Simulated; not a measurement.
# Li on GdIn (100), part 3 of 4

This session takes GdIn and sets out to cut and relax a (100) slab, then find where and how strongly Li adsorbs.

DFT PBE+U, scalar-relativistic, plane waves, PAW.

**6. Li put at a top (Gd) site**

input.yaml reads:

```yaml
crystal:
  lattice:
    - [3.8114448418, 0.0, 0.0]
    - [0.0, 3.8114448418, 0.0]
    - [0.0, 0.0, 24.7171672627]
  atoms:
    - { symbol: In, position: [0.5, 0.5, 0.3438905401] }
    - { symbol: Gd, position: [0.0, 0.0, 0.4209917063], spin: 8.01 }
    - { symbol: In, position: [0.5, 0.5, 0.5005121688] }
    - { symbol: Gd, position: [0.0, 0.0, 0.5746601855], spin: 8.24 }
    - { symbol: Li, position: [0.0, 0.0, 0.7057431679], spin: 1.0 }
basis:
  ecutwfc: 420
kpoints:
  mp_grid: { grid: [7, 7, 1] }
hamiltonian:
  xc: pbe
  hubbard: { sites: [{ species: Gd, l: f, u_eff: 6.0 }] }
scf:
  occupations: { method: gaussian, width: 0.1 }
  lower_state_search: "off"
output:
  forces: true
  eigenvalues: true
  populations: true
  write_density: true
  write_potential: true
  elf: true
  volumetric_format: npy
magnetization:
  spin_polarized: true
relax:
  adjacent_minimum: "off"
  f_tol: 0.03
  max_steps: 70
  constraints: [{ sites: [0, 1] }]
efield:
  axis: 3
  dipole_correction: true
  ramp_width: 0.04
```

The run is started by

```
dft run input.yaml --threads 4 --pin off --max-ram 10240MiB --backend cpu --events-out ev --progress --plain --runs-dir out
```

What it wrote:

```text
Warning: RAYON_NUM_THREADS=4 ignored (pool sized by the plan → 4); use --threads N
In: projections on atomic orbitals take those of the free atom [Kr] 4d10 5s2 5p1, of charge +0.00 (hamiltonian.pseudopotentials.projection_atoms); the dataset's partial waves leave at most 3.8e-6 of an orbital's norm unspanned inside its sphere
Gd: projections on atomic orbitals take those of the free atom [Kr 4d10] 4f7 5s2 5p6 5d1 6s2, of charge +0.00 (hamiltonian.pseudopotentials.projection_atoms); the dataset's partial waves leave at most 2.5e-4 of an orbital's norm unspanned inside its sphere
Li: projections on atomic orbitals take those of the free atom 1s2 2s1, of charge +0.00 (hamiltonian.pseudopotentials.projection_atoms); the dataset's partial waves leave at most 8.9e-11 of an orbital's norm unspanned inside its sphere
Engine: dft, aarch64-unknown-linux-gnu
Pseudopotentials: kind: paw
Pseudopotential: In, paw, valence charge 13, recommended cutoff 420 eV (normal), In.paw
Pseudopotential: Gd, paw, valence charge 18, recommended cutoff 420 eV (normal), Gd.paw
Pseudopotential: Li, paw, valence charge 3, recommended cutoff 420 eV (normal), Li.paw
Functional definition: PBE
  parameter kappa = 0.804
  parameter beta = 0.06672455060314922
  exchange = pbe_x(kappa = kappa, mu = beta*pi^2/3)
  correlation = pbe_c(beta = beta)
Crystal: 5 atoms, lattice volume = 359.069 Å³
Basis set: ecut = 420 eV, 7011 PW (Γ), exchange–correlation on 54×54×360 points (8 copies of the dense FFT grid, shifted against one another)
Bands: 50, of which v1, the nominal top of the filled ones, is band 33 counted from 1 (32 counted from 0)
Symmetry: 8 space group operations
k-points: 10 of 49
Non-local potential: In, projectors of the file, l = 0: 2, l = 1: 2, l = 2: 2, l = 3: 2
Non-local potential: Gd, projectors of the file, l = 0: 3, l = 1: 2, l = 2: 2, l = 3: 3
Non-local potential: Li, projectors of the file, l = 0: 3, l = 1: 2, l = 2: 1
PAW form: soft (Blöchl's): semilocal exchange-correlation on the pseudo side does not see the compensation charge
PAW one-centre angular grid: In, 590 points (default); XC on 64 Gauss nodes
PAW one-centre angular grid: Gd, 590 points (default); XC on 64 Gauss nodes
PAW one-centre angular grid: Li, 110 points (default); XC on 64 Gauss nodes
Initial density: superposition of atomic densities (neutral atoms: chi_scale 0, normalization atom)
Starting moments: Σ|m| = 17.25 μB on 3 of 5 sites
Initial wavefunctions: pseudopotential atomic-orbital guess
Functional: x = pbe(κ = 0.804, μ = 0.2195149727645171), c = pbe(β = 0.06672455060314922)
SCF iter   1: F=—  HF=-30059.835618 eV  |F-HF|=—  |Δ(HF+E_count)|=         —  Δρ=1.16e-1 (↑9.18e-2 ↓1.16e-1)  dr2=1.82e1  dr2_m=3.52e1  M=16.593 μB ∫|m|=16.753 μB  β_m=0.30  ethr=3.10e-3  p=0.000 e·Å  D=1.78e-7 V/Å  ΔV_dip=-0.00 eV  dr2_dipole=3.37e0  V_vac-E_F(+/−)=5.47/5.47 eV  ⟨swp⟩=9.2  Hψ=4313  notcnv=0
efield: sawtooth ramp at fractional position 0.0048 (placed from the atoms, in the widest stretch of the axis that holds none; the zero of the levels goes with the place), width 0.0400; the density the first Hamiltonian is built on has a dipole p = 0.000 e·Å; the dipole correction subtracts the counter field D = 1.78e-7 V/Å, which shifts the + side's vacuum level by -0.00 eV against the − side's; the planar-averaged density in the ramp window peaks in size at 3.5e-7 e/Å³
preconditioner: auto → none  [metal: Δε(μ)=0.030 eV  Ē_g=12.623 eV  σ=0.100 eV  W_gap=0.17  n_scr=52 (ndim 8)  ℏωp=14.3 eV  f_vac=0.495  D(μ)=4.19/eV (n_scr^D=10)  sad-step TF]
SCF iter   2: F=—  HF=-30061.934275 eV  |F-HF|=—  |Δ(HF+E_count)|=    2.10e0  Δρ=8.17e-2 (↑6.91e-2 ↓8.17e-2)  dr2=1.28e1  dr2_m=1.86e1  M=16.443 μB ∫|m|=16.627 μB  β_m=0.30  ethr=3.10e-3  p=0.000 e·Å  D=1.23e-6 V/Å  ΔV_dip=-0.00 eV  dr2_dipole=2.74e0  V_vac-E_F(+/−)=5.42/5.42 eV  ⟨swp⟩=2.8  Hψ=2008  notcnv=0  defer=61  κ⁻¹=1.0e0(r=1)
SCF iter   3: F=—  HF=-30077.843081 eV  |F-HF|=—  |Δ(HF+E_count)|=    1.59e1  Δρ=6.22e-2 (↑6.22e-2 ↓5.96e-2)  dr2=5.43e2  dr2_m=1.08e1  M=15.647 μB ∫|m|=15.749 μB  β_m=0.30  ethr=3.10e-3  p=0.657 e·Å  D=3.31e-1 V/Å  ΔV_dip=-8.18 eV  dr2_dipole=4.27e2  V_vac-E_F(+/−)=-1.17/7.01 eV  ⟨swp⟩=13.0  Hψ=6891  notcnv=0  defer=101  κ⁻¹=5.2e-4(r=2)
SCF iter   4: F=—  HF=-30065.306622 eV  |F-HF|=—  |Δ(HF+E_count)|=    1.25e1  Δρ=4.14e-2 (↑4.14e-2 ↓4.14e-2)  dr2=4.92e1  dr2_m=5.38e0  M=15.421 μB ∫|m|=15.587 μB  β_m=0.30  ethr=3.10e-3  p=-0.204 e·Å  D=-1.03e-1 V/Å  ΔV_dip=2.54 eV  dr2_dipole=2.55e1  V_vac-E_F(+/−)=5.09/2.55 eV  ⟨swp⟩=9.1  Hψ=4451  notcnv=0  defer=72  κ⁻¹=2.2e-4(r=3)
SCF iter   5: F=—  HF=-30064.198391 eV  |F-HF|=—  |Δ(HF+E_count)|=    1.11e0  Δρ=2.91e-2 (↑2.84e-2 ↓2.91e-2)  dr2=9.82e-1  dr2_m=2.70e0  M=15.562 μB ∫|m|=15.818 μB  β_m=0.30  ethr=3.10e-3  p=-0.079 e·Å  D=-3.96e-2 V/Å  ΔV_dip=0.98 eV  dr2_dipole=9.16e-2  V_vac-E_F(+/−)=5.56/4.59 eV  ⟨swp⟩=8.1  Hψ=2929  notcnv=0  defer=68  κ⁻¹=7.4e-5(r=4)
SCF iter   6: F=—  HF=-30064.328957 eV  |F-HF|=—  |Δ(HF+E_count)|=   1.31e-1  Δρ=2.09e-2 (↑2.00e-2 ↓2.09e-2)  dr2=6.33e-1  dr2_m=1.35e0  M=15.456 μB ∫|m|=15.756 μB  β_m=0.30  ethr=1.51e-3  p=-0.054 e·Å  D=-2.73e-2 V/Å  ΔV_dip=0.68 eV  dr2_dipole=2.75e-1  V_vac-E_F(+/−)=5.18/4.51 eV  ⟨swp⟩=3.5  Hψ=1635  notcnv=0  defer=64  κ⁻¹=9.4e-6(r=5)
SCF iter   7: F=—  HF=-30064.367282 eV  |F-HF|=—  |Δ(HF+E_count)|=   3.83e-2  Δρ=1.48e-2 (↑1.42e-2 ↓1.48e-2)  dr2=4.04e-1  dr2_m=6.80e-1  M=15.405 μB ∫|m|=15.735 μB  β_m=1.20  ethr=9.74e-4  p=-0.038 e·Å  D=-1.90e-2 V/Å  ΔV_dip=0.47 eV  dr2_dipole=2.03e-1  V_vac-E_F(+/−)=4.80/4.34 eV  ⟨swp⟩=2.9  Hψ=1343  notcnv=0  defer=64
Mixer restart at iter 7: flushing history
spin-set hold released at iteration 7 (site moments contracting): the magnetisation degrees of freedom join the quasi-Newton model from the next iteration; the mixer history was flushed
SCF iter   8: F=—  HF=-30065.173022 eV  |F-HF|=—  |Δ(HF+E_count)|=   8.06e-1  Δρ=6.95e-3 (↑6.95e-3 ↓5.96e-3)  dr2=4.09e1  dr2_m=2.05e-2  M=15.429 μB ∫|m|=15.648 μB  β_m=1.20  ethr=6.21e-4  p=0.232 e·Å  D=1.17e-1 V/Å  ΔV_dip=-2.89 eV  dr2_dipole=2.83e1  V_vac-E_F(+/−)=2.11/5.00 eV  ⟨swp⟩=8.5  Hψ=4440  notcnv=0  defer=88  κ⁻¹=1.0e0(r=1)
SCF iter   9: F=—  HF=-30064.362538 eV  |F-HF|=—  |Δ(HF+E_count)|=   8.10e-1  Δρ=4.38e-3 (↑4.38e-3 ↓2.78e-3)  dr2=4.35e0  dr2_m=1.66e-2  M=15.097 μB ∫|m|=15.559 μB  β_m=1.20  ethr=6.21e-4  p=-0.005 e·Å  D=-2.50e-3 V/Å  ΔV_dip=0.06 eV  dr2_dipole=1.99e0  V_vac-E_F(+/−)=3.78/3.72 eV  ⟨swp⟩=7.0  Hψ=3145  notcnv=0  defer=93  κ⁻¹=8.4e-3(r=2)
[... 8 lines left out ...]
SCF 1 converged in 17 iterations: F = -30064.372181 eV  dr2 = 2.77e-6
relax step   1: F+E_penalty+E_count = -30064.37218081 eV  Δ(F+E_penalty+E_count) = +0.000e0 eV  max|allowed force component| = 9.853e-2 eV/Å  Δτ_max = 0.0000 Å  (17 SCF iters, dr2 threshold 2.25e-5 eV, accepted)
Initial density: handed on by an earlier stage of this run
Starting moments: Σ|m| = 17.25 μB on 3 of 5 sites; this step starts from the density that it was given
Initial wavefunctions: those handed on with the density
iter 1 solved again at ethr=2.76e-6 eV; its pass at ethr=3.10e-3 eV (dr2=1.79e-3 eV) is discarded
SCF iter   1: F=—  HF=-30064.348771 eV  |F-HF|=—  |Δ(HF+E_count)|=         —  Δρ=3.27e-3 (↑2.80e-3 ↓3.27e-3)  dr2=1.88e-3  dr2_m=3.01e-2  M=15.211 μB ∫|m|=15.802 μB  β_m=1.20  ethr=2.76e-6  p=0.100 e·Å  D=5.02e-2 V/Å  ΔV_dip=-1.24 eV  dr2_dipole=5.24e-6  V_vac-E_F(+/−)=2.73/3.97 eV  ⟨swp⟩=2.6  Hψ=2911  notcnv=0  defer=57
efield: sawtooth ramp at fractional position 0.0048 (handed on by an earlier solve), width 0.0400; the density the first Hamiltonian is built on has a dipole p = 0.100 e·Å; the dipole correction subtracts the counter field D = 5.02e-2 V/Å, which shifts the + side's vacuum level by -1.24 eV against the − side's; the planar-averaged density in the ramp window peaks in size at 1.8e-6 e/Å³
preconditioner: auto → Resta (q_TF=auto, 2.052 Å⁻¹)  ε∞=2.3  [insulator: Δε(μ)=0.163 eV  Ē_g=11.586 eV  σ=0.100 eV  W_gap=0.75  n_scr=52 (ndim 8)  ℏωp=13.4 eV  f_vac=0.508  D(μ)=1.76/eV (n_scr^D=6)  ε∞_Penn≈2.3  vacuum switching on, ρ_ref=9.7e-3 e/Å³]
spin=Collinear: Resta preconditioning applied to the charge; magnetization (m = ρ↑ − ρ↓) channel mixes plain (no charge-response kernel on spin).
SCF iter   2: F=—  HF=-30064.374155 eV  |F-HF|=—  |Δ(HF+E_count)|=   2.54e-2  Δρ=4.83e-4 (↑4.83e-4 ↓2.15e-4)  dr2=1.07e-3  dr2_m=2.92e-4  M=15.217 μB ∫|m|=15.796 μB  β_m=1.20  ethr=2.76e-6  p=0.099 e·Å  D=4.99e-2 V/Å  ΔV_dip=-1.23 eV  dr2_dipole=9.03e-6  V_vac-E_F(+/−)=2.74/3.97 eV  ⟨swp⟩=2.1  Hψ=1594  notcnv=0  defer=57  κ⁻¹=1.0e0(r=1)
SCF iter   3: F=—  HF=-30064.374226 eV  |F-HF|=—  |Δ(HF+E_count)|=   7.12e-5  Δρ=1.72e-4 (↑1.60e-4 ↓1.72e-4)  dr2=1.44e-3  dr2_m=2.52e-6  M=15.214 μB ∫|m|=15.792 μB  β_m=1.20  ethr=1.65e-6  p=0.098 e·Å  D=4.96e-2 V/Å  ΔV_dip=-1.23 eV  dr2_dipole=5.52e-4  V_vac-E_F(+/−)=2.72/3.95 eV  ⟨swp⟩=2.1  Hψ=1210  notcnv=0  defer=57  κ⁻¹=8.7e-2(r=2)
SCF iter   4: F=—  HF=-30064.374189 eV  |F-HF|=—  |Δ(HF+E_count)|=   3.69e-5  Δρ=1.43e-4 (↑1.26e-4 ↓1.43e-4)  dr2=7.60e-4  dr2_m=1.29e-6  M=15.217 μB ∫|m|=15.795 μB  β_m=1.20  ethr=1.65e-6  p=0.101 e·Å  D=5.08e-2 V/Å  ΔV_dip=-1.25 eV  dr2_dipole=3.27e-4  V_vac-E_F(+/−)=2.71/3.97 eV  ⟨swp⟩=1.7  Hψ=962  notcnv=0  defer=57  κ⁻¹=9.4e-3(r=3)
SCF iter   5: F=—  HF=-30064.374147 eV  |F-HF|=—  |Δ(HF+E_count)|=   4.17e-5  Δρ=9.37e-5 (↑8.22e-5 ↓9.37e-5)  dr2=1.08e-4  dr2_m=3.42e-7  M=15.216 μB ∫|m|=15.793 μB  β_m=1.20  ethr=1.17e-6  p=0.099 e·Å  D=5.01e-2 V/Å  ΔV_dip=-1.24 eV  dr2_dipole=7.12e-6  V_vac-E_F(+/−)=2.72/3.96 eV  ⟨swp⟩=1.2  Hψ=947  notcnv=0  defer=57  κ⁻¹=2.3e-3(r=4)
SCF iter   6: F=—  HF=-30064.374136 eV  |F-HF|=—  |Δ(HF+E_count)|=   1.17e-5  Δρ=3.00e-5 (↑3.00e-5 ↓2.81e-5)  dr2=9.66e-6  dr2_m=6.19e-8  M=15.216 μB ∫|m|=15.793 μB  β_m=1.20  ethr=1.66e-7  p=0.100 e·Å  D=5.03e-2 V/Å  ΔV_dip=-1.24 eV  dr2_dipole=2.33e-7  V_vac-E_F(+/−)=2.72/3.96 eV  ⟨swp⟩=2.0  Hψ=1519  notcnv=0  defer=57  κ⁻¹=2.5e-4(r=5)
SCF iter   7: F=—  HF=-30064.373905 eV  |F-HF|=—  |Δ(HF+E_count)|=   2.30e-4  Δρ=1.74e-5 (↑1.64e-5 ↓1.74e-5)  dr2=3.71e-6  dr2_m=1.45e-8  M=15.216 μB ∫|m|=15.793 μB  β_m=1.20  ethr=1.49e-8  p=0.099 e·Å  D=5.01e-2 V/Å  ΔV_dip=-1.24 eV  dr2_dipole=5.39e-8  V_vac-E_F(+/−)=2.72/3.96 eV  ⟨swp⟩=2.0  Hψ=1367  notcnv=0  defer=57  κ⁻¹=3.4e-5(r=6)
SCF iter   8: F=—  HF=-30064.373907 eV  |F-HF|=—  |Δ(HF+E_count)|=   1.36e-6  Δρ=6.27e-6 (↑5.58e-6 ↓6.27e-6)  dr2=4.32e-7  dr2_m=6.99e-9  M=15.216 μB ∫|m|=15.793 μB  β_m=1.20  ethr=5.71e-9  p=0.099 e·Å  D=5.00e-2 V/Å  ΔV_dip=-1.24 eV  dr2_dipole=7.02e-12  V_vac-E_F(+/−)=2.72/3.96 eV  ⟨swp⟩=2.0  Hψ=1549  notcnv=0  defer=57  κ⁻¹=5.3e-6(r=7)
SCF iter   9: F=-30064.373907 eV  HF=-30064.373907 eV  |F-HF|=6.65e-9  |Δ(HF+E_count)|=   1.58e-7  Δρ=3.21e-6 (↑3.21e-6 ↓3.18e-6)  dr2=6.77e-8  dr2_m=1.14e-9  M=15.216 μB ∫|m|=15.793 μB  ethr=1.54e-10  p=0.099 e·Å  D=5.00e-2 V/Å  ΔV_dip=-1.23 eV  dr2_dipole=2.25e-9  V_vac-E_F(+/−)=2.72/3.96 eV  ⟨swp⟩=16.3  Hψ=7713  notcnv=0
SCF 2 converged in 9 iterations: F = -30064.373907 eV  dr2 = 6.77e-8
relax step   2: F+E_penalty+E_count = -30064.37390695 eV  Δ(F+E_penalty+E_count) = -1.726e-3 eV  max|allowed force component| = 2.436e-2 eV/Å  Δτ_max = 0.0233 Å  (9 SCF iters, accepted)
WARN: The output density's exchange-correlation potential varies sharply where the density is thin. Do not read a vacuum level from v_tot or v_xc, or from such a field of the output density. On a cell that repeats whose density bears no net charge and no dipole along the vacuum's axis use v_es (v_loc + v_h of the components); under efield.dipole_correction with no amplitude use v_es + v_field, which holds any external_charges[].barrier, or the levels of the report's work_function block, which leave it out; under a non-zero efield.amplitude the vacuum is tilted and has no level; on a cell that repeats and bears such a dipole with no correction it is tilted too, and efield.dipole_correction with no amplitude gives each side of its ramp a level where efield: is served; in a cell that repeats whose density bears a net charge (total_charge, or a fill off its count) it is curved and has none; of a slab under crystal.periodic whose density bears no net charge use v_es, which has a level on each side, short of where the two are joined; of another it falls or rises all the way out and has none; of a slab beside external_charges read slab_vacuum_level instead, which it has where they leave it neutral. The grid or the basis barely resolves most such structure, and the values can differ between equally converged runs; as a rule a tighter scf.convergence.dr2_threshold does not remove it. Where the density itself ripples (under the LDA too) a higher basis.ecutwfc lessens it. The files hold the spikes' plane waves up to the density's cutoff. Files: v_tot_of_output_density and the like, and their columns of v_z.tsv (output.write_potential); v_xc_of_output_density and the like, and their columns of v_comp_z.tsv (output.write_potential_components). Measured: with its Gaussian average of σ = 0.25 Å subtracted twice, the exchange-correlation potential is over 0.1 eV at 7645 of the grid points where the equally averaged density (valence and model cores) is under 1e-3 e/Å³, and 4.05 eV at the most among them, at an averaged density of 8.2e-8 e/Å³. The input density's (outcome.potential() and, of a run that writes arrays, v_tot and v_xc) is over 0.1 eV, so measured, at 137 points of its own thin density, 0.216 eV at the most. See output.write_potential in the manual, Limitations
SCF converged after 9 iterations
Stability not checked: this state was not tested for a lower state beside it, because the mixer in use, unlike msr1, does not test its closes by its own steps (another_mixer; see scf.mixing.algorithm and scf.lower_state_search)
Magnetization: 15.2158 μB (40.1079 up, 24.8921 down)
Absolute magnetization: 15.7917 μB (∫|ρ↑−ρ↓|, with the PAW one-centre terms)
Spin contamination: 0.1551 ħ² per cell (⟨S²⟩ above its minimum at these occupations)
Per-site moments (μB) at R_I (Å): [(-0.016863271009367083, 1.3615833240264248), (7.298998538492156, 1.3615833240264248), (-0.027066205892998258, 1.3527392094617607), (7.384659586962364, 1.3217339289064909), (0.015517617506732376, 1.3217339289064909)]
Free energy (F): -30064.373907 eV
Harris-Foulkes:  -30064.373907 eV  (|F-HF|=6.65e-9)
Internal energy: -30064.364484 eV  (E = F + TS)
E sigma→0 (E₀):  -30064.369196 eV
Entropy (-TS):   -0.009423 eV (-1.885 meV/atom)
Fermi energy:    1.835026 eV
Dipole field:    D = 0.049905 V/Å  (p = 0.099029 e·Å, saw-weighted, corrected)
Work function:   Φ+ = 2.7252 eV   Φ− = 3.9588 eV
Levels:          The Fermi level and band energies are counted from a zero that moves with the ramp; work functions are not
--- Per-component energies (eV) ---
  E_band       = -854.621704
  E_kinetic    = 1309.124101
  E_local      = -54185.237577  (includes V_loc(G=0)·N_el)
  E_nonlocal   = 1267.809383
  E_hartree    = 26161.274863
  E_xc         = -906.941297
  E_vxc        = -716.549781  (∫ρ·V_xc dr)
  E_hubbard    = 0.080131  (on-site DFT+U / exact-exchange correction)
  E_vhub       = -41.888056  (the Hubbard potential's part of the band-sum identity)
  E_paw        = -21220.716493  (= ΣΔE_a)
  E_vpaw       = -814.272560  (= ΣTr[D̂ρ^β])
  E_aug_tail   = 0.000067  (compensation charges beyond the density's cutoff)
  E_efield     = 0.002471  (sawtooth field / dipole correction)
  E_vefield    = 3.832212  (∫n·V_field dr)
  E_ewald      = 17510.239867
  E_smearing   = -0.009423  (= −TS)
  E_closure    = -0.000000  (closes the sum)
  Σ components = -30064.373907   (vs F -30064.373907, Δ=0.00e0)
--- Forces (eV/Å), atoms counted from 1 ---
  atom   1  In     0.00000000     0.00000000     0.21448331
  atom   2  Gd     0.00000000     0.00000000    -0.21603709
  atom   3  In    -0.00000000     0.00000000     0.02403160
  atom   4  Gd     0.00000000     0.00000000    -0.02436120
  atom   5  Li    -0.00000000     0.00000000     0.00161661
  max |Σ_I F_I| component: 2.67e-4 eV/Å
--- Band table (eV; the first three rows and the last of 20) ---
  k-point 0 ↑: bands = ["-46.1074", "-44.2860", "-43.9050", "-21.6623", "-21.5180", "-21.5180", "-21.2889", "-21.1507", "-21.1507", "-12.4839", "-12.4630", "-12.4400", "-12.4400", "-12.3823", "-12.3765", "-12.3096", "-12.2816", "-12.2816", "-12.2739", "-7.0214", "-7.0186", "-7.0044", "-7.0044", "-6.9860", "-6.9860", "-6.9803", "-6.6482", "-6.6361", "-6.6160", "-6.6160", "-6.5979", "-6.5979", "-6.5966", "-5.4142", "-4.0418", "-1.3239", "0.1414", "0.8399", "1.1750", "1.3829", "2.2279", "2.7414", "2.7414", "3.4142", "4.1248", "4.1248", "4.6183", "5.0463", "5.1878", "5.2738"]
[... 3 lines left out ...]
Occupation matrices written to <dir>
--- Relaxed structure (2 steps of the walk, 2 accepted, 0 SCFs on fresh bases) ---
  F+E_penalty+E_count = -30064.37390695 eV   max|allowed force component| = 2.436e-2 eV/Å
  atoms:
    - { symbol: In, position: [0.5, 0.5, 0.3438905401] }
    - { symbol: Gd, position: [0.0, 0.0, 0.42099170629999993] }
    - { symbol: In, position: [0.5, 0.5, 0.49957832101108623] }
    - { symbol: Gd, position: [-1.2632545034271652e-35, 0.0, 0.5751671102788223] }
    - { symbol: Li, position: [-6.316272517135826e-36, 0.0, 0.7048018467338817] }
--- Löwdin populations: 5 sites ---
  site symbol       q [e]    m [muB]
     0     In     13.0972    -0.0645
     1     Gd     17.6565     7.5829
     2     In     13.4445    -0.0616
     3     Gd     17.7787     7.8846
     4     Li      2.8029    -0.1202
  spilling = 0.003388 (of n_electrons = 65.000000)
```

It took 33 s on 4 threads of Arm Neoverse V2, shared host; peak memory 0.95 GiB.

Relaxation path:

| step | energy from step 1 (eV/cell) | largest force component (eV/Å) |
| --- | --- | --- |
| 1 | 0.0000 | 0.0985 |
| 2 | -0.0017 | 0.0244 |

Step 1 is the start.

From the log: work function 2.73 eV (top face), 3.96 eV (bottom face); dipole along +c 0.099 e·Å per cell.

Site by site:

| atom | moment in the atom's sphere (μB) | Löwdin electrons |
| --- | --- | --- |
| In1 | -0.02 | 13.10 |
| Gd2 | 7.30 | 17.66 |
| In3 | -0.03 | 13.44 |
| Gd4 | 7.38 | 17.78 |
| Li5 | 0.02 | 2.80 |

The Löwdin counts miss 0.22 of the 65 electrons, which the atomic orbitals do not span, so they are no charges.

Density in a lattice plane of the grid's cell (edges 3.81 and 24.72 Å, at 0.000 of the third edge), which holds Gd and Li.

Values in e/Å³, 12 rows by 6 columns:
```
 0.00  0.00  0.00  0.00  0.00  0.00
 0.00  0.00  0.00  0.00  0.00  0.00
 0.01  0.01  0.01  0.01  0.01  0.01
 0.07  0.05  0.04  0.03  0.04  0.05
12.14  3.78  0.21  0.07  0.21  3.78
 0.09  0.09  0.10  0.11  0.10  0.09
13.01  4.12  0.24  0.09  0.24  4.12
 0.03  0.04  0.07  0.08  0.07  0.04
 0.00  0.00  0.00  0.00  0.00  0.00
 0.00  0.00  0.00  0.00  0.00  0.00
 0.00  0.00  0.00  0.00  0.00  0.00
 0.00  0.00  0.00  0.00  0.00  0.00
```
Columns run along the first of these edges and rows up along the second, over one cell in 6 and 12 even steps from the bottom left corner. Atoms in the plane (fractional): Gd at (0.00, 0.42), Gd at (1.00, 0.58), Li at (1.00, 0.70).

ELF in the same plane.

Values, 12 rows by 6 columns:
```
0.00 0.00 0.00 0.00 0.00 0.00
0.04 0.04 0.05 0.05 0.05 0.04
0.02 0.10 0.59 0.69 0.59 0.10
0.11 0.31 0.65 0.62 0.65 0.31
0.34 0.82 0.20 0.21 0.20 0.82
0.30 0.33 0.40 0.42 0.40 0.33
0.20 0.83 0.21 0.27 0.21 0.83
0.11 0.21 0.38 0.43 0.38 0.21
0.01 0.02 0.03 0.03 0.03 0.02
0.00 0.00 0.00 0.00 0.00 0.00
0.00 0.00 0.00 0.00 0.00 0.00
0.00 0.00 0.00 0.00 0.00 0.00
```
Columns run along the first of these edges and rows up along the second, over one cell in 6 and 12 even steps from the bottom left corner. Atoms in the plane (fractional): Gd at (0.00, 0.42), Gd at (1.00, 0.58), Li at (1.00, 0.70).

Both are smooth fields of the valence electrons: close to the nuclei they are not physical.

Spin density (up less down) in a lattice plane of the grid's cell (edges 3.81 and 24.72 Å, at 0.000 of the third edge), which holds Gd and Li.

Ten even steps from '0' (-0.01 e/Å³) to '9' (4.15 e/Å³):
```
000000
000000
000000
000000
000000
000000
000000
500000
500000
000000
200000
910001
000000
000000
000000
000000
000000
000000
000000
000000
```
Columns run along the first of these edges and rows up along the second, over one cell in 6 and 20 even steps from the bottom left corner. Atoms in the plane (fractional): Gd at (0.00, 0.42), Gd at (1.00, 0.58), Li at (1.00, 0.70).

Outside the cores ELF peaks at 0.79 between the atoms, 1.9 Å from Li; 0.60 outside the outer layer, 1.8 Å from In.

[end of part 3 of 4]
